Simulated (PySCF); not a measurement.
# One shape, several levels: triplet GeH2O

Wanted: a comparison of 4 runs (U-wB97X-V/STO-3G, UB2PLYP/STO-3G, UB3LYP/STO-3G, NEVPT2(4,4)/STO-3G) of triplet GeH2O. 

The results are computed with PySCF 2.14.0.

13 further runs of the same task are left out: 9 that didn't finish, 4 set aside as unsound or not needed.

## (1) The molecule

GeH2O: 4 atoms, total charge 0, spin state triplet. As SMILES of the parent species, `[O]=[GeH2]`. The shape comes from GFN2-xTB, which is rough for such elements, and wasn't checked as a minimum. That shape belongs to the parent species and isn't relaxed for this state.

Bond lengths: O1–Ge2 1.574 Å, Ge2–H3 1.525 Å, Ge2–H4 1.525 Å. Angles: O1–Ge2–H3 124.2°, O1–Ge2–H4 124.2°, H3–Ge2–H4 111.5°.

## (2) A single-point energy at U-wB97X-V/STO-3G (run 1)

job.py reads:

```python
from pyscf import gto, dft

mol = gto.Mole()
mol.atom = '''
O     -0.108357    -1.775265     2.467926
Ge    -0.002287    -0.038891     0.054103
H     -2.101753     0.132942    -1.911609
H      2.212397     1.681233    -0.610419
'''
mol.max_memory = 1860
mol.spin = 2
mol.unit = 'bohr'
mol.basis = 'sto-3g'
mol.verbose = 3
mol.build()

mf = dft.UKS(mol, xc='wb97x-v')
mf.nlcgrids.level = 1
mf.conv_tol = 1e-10
mf.grids.level = 5
mf.kernel()
if not mf.converged:
    mf = mf.newton().run(mf.mo_coeff, mf.mo_occ)

e_tot = mf.e_tot
print('E(%s) = %.9f' % ('WB97X-V', e_tot))
```

Run with:

```
OMP_NUM_THREADS=1 python job.py
```

What it wrote:

```text
WARN: HOMO -0.251561606346678 >= LUMO -0.515822209583992

converged SCF energy = -2128.12256222128  <S^2> = 2.0029341  2S+1 = 3.0019554
E(WB97X-V) = -2128.122562221
```

Wall time 33 s (1 thread of Arm Neoverse N1, shared host); peak memory 0.23 GiB.

## (3) The energy at UB2PLYP/STO-3G (run 2)

input.xyz reads:

```xyz
4
GeH2O
O     -0.057340    -0.939430     1.305970
Ge    -0.001210    -0.020580     0.028630
H     -1.112200     0.070350    -1.011580
H      1.170750     0.889670    -0.323020
```

job.py reads:

```python
from pyscf import gto, dft, mp

mol = gto.Mole()
mol.atom = 'input.xyz'
mol.basis = 'sto-3g'
mol.spin = 2
mol.verbose = 3
mol.max_memory = 1860
mol.build()

mf = dft.UKS(mol, xc='0.53*HF + 0.47*B88, 0.73*LYP')
mf.conv_tol = 1e-10
mf.grids.level = 5
mf.kernel()
if not mf.converged:
    mf = mf.newton().run(mf.mo_coeff, mf.mo_occ)

pt = mp.MP2(mf, frozen=10).run()
e_tot = mf.e_tot + 0.27 * pt.e_corr
print('PT2 part  %.8f' % (0.27 * pt.e_corr))
print('E(%s) = %.9f' % ('B2PLYP', e_tot))
```

Run with:

```
OMP_NUM_THREADS=1 python job.py
```

What it wrote:

```text
WARN: HOMO -0.258502327539056 >= LUMO -0.513138608972491

converged SCF energy = -2127.83024302711  <S^2> = 2.0036181  2S+1 = 3.0024111
E(UMP2) = -2127.91222892252  E_corr = -0.0819858954058781
E(SCS-UMP2) = -2127.91407742139  E_corr = -0.083834394272385
PT2 part  -0.02213619
E(B2PLYP) = -2127.852379219
```

Run time: 7.8 s. Hardware: 1 thread of Arm Neoverse N1, shared host; peak memory 0.23 GiB.

Run 3 isn't shown in full; the table further down has it.

## (4) A single-point energy at NEVPT2(4,4)/STO-3G (run 4)

calc.py reads:

```python
import numpy
from pyscf import gto, scf, mp, mcscf, mrpt

mol = gto.M(
    atom='''
O   -0.057340  -0.939430   1.305970
Ge  -0.001210  -0.020580   0.028630
H   -1.112200   0.070350  -1.011580
H    1.170750   0.889670  -0.323020
''',
    max_memory=1860,
    charge=0,
    spin=2,
    basis='sto-3g',
    verbose=3,
)

calc0 = scf.ROHF(mol)
calc0.conv_tol = 1e-10
calc0.kernel()
if not calc0.converged:
    calc0 = calc0.newton().run(calc0.mo_coeff, calc0.mo_occ)

pt = mp.MP2(scf.addons.convert_to_uhf(calc0)).run()
noons, natorbs = mcscf.addons.make_natural_orbitals(pt)
print('natural occupations', numpy.round(noons[:40], 4))
cas = mcscf.CASSCF(calc0, 4, 4)
cas.fix_spin_(ss=2.0)
cas.natorb = True
cas.kernel(natorbs)
e_pt2 = mrpt.NEVPT(cas).kernel()
energy = cas.e_tot + e_pt2
print(f'total energy: {energy:.8f} hartree')
```

Run with:

```
OMP_NUM_THREADS=1 python calc.py
```

What it wrote:

```text
converged SCF energy = -2126.63626346006
E(UMP2) = -2126.6854639772  E_corr = -0.0492005171399144
E(SCS-UMP2) = -2126.68949274443  E_corr = -0.0532292843686147
natural occupations [2.     2.     2.     2.     2.     2.     2.     2.     2.     2.
 1.9999 1.9999 1.9996 1.9991 1.999  1.9987 1.9941 1.9916 1.9865 1.9854
 1.0053 1.0004 0.021  0.0102 0.0094]
CASSCF energy = -2126.64885407292
CASCI E = -2126.64885407292  E(CI) = -4.98212215837611  S^2 = 2.0000000
Sr    (-1)',   E = -0.00158787038928
Si    (+1)',   E = -0.01012296715574
Sijrs (0)  ,   E = -0.01531903267703
Sijr  (+1) ,   E = -0.00561630520923
Srsi  (-1) ,   E = -0.00150208635844
Srs   (-2) ,   E = -0.00006702254019
Sij   (+2) ,   E = -0.00254700558802
Sir   (0)' ,   E = -0.00380871551749
Nevpt2 Energy = -0.040571005435418
total energy: -2126.68942508 hartree
```

It took 1.9 s on 1 thread of Arm Neoverse N1, shared host; peak memory 0.12 GiB.

## (5) All runs side by side

```tsv
run	level	nlc grid	frozen core orbitals	energy (Eh)	dipole moment (D) of the reference	HOMO energy (eV)	LUMO energy (eV)	wall time
1	U-wB97X-V/STO-3G	1	–	-2128.122562	0.69	-3.56	2.03	33 s
2	UB2PLYP/STO-3G	–	10	-2127.852379	0.64	-2.21	2.46	7.8 s
3	UB3LYP/STO-3G	–	–	-2128.282716	0.72	-1.02	-0.94	8.4 s
4	NEVPT2(4,4)/STO-3G	–	–	-2126.689425	0.78	–	–	1.9 s
```

## (6) Summary of results

```
                                   quantity           value
                        run 4: total energy  -2126.68943 Eh
run 4: dipole moment (Hartree–Fock density)          0.78 D
```

What this shows: Over runs 1, 2, 3 the dipole moment (its size) runs from 0.64 D (UB2PLYP/STO-3G) to 0.72 D (UB3LYP/STO-3G). A double hybrid's value is that of its SCF part. Totals of different functionals can't be ranked against each other. In runs 1, 2, 3, 4 the basis is minimal, so the values are rough. All runs together took 51 s, the longest 33 s.
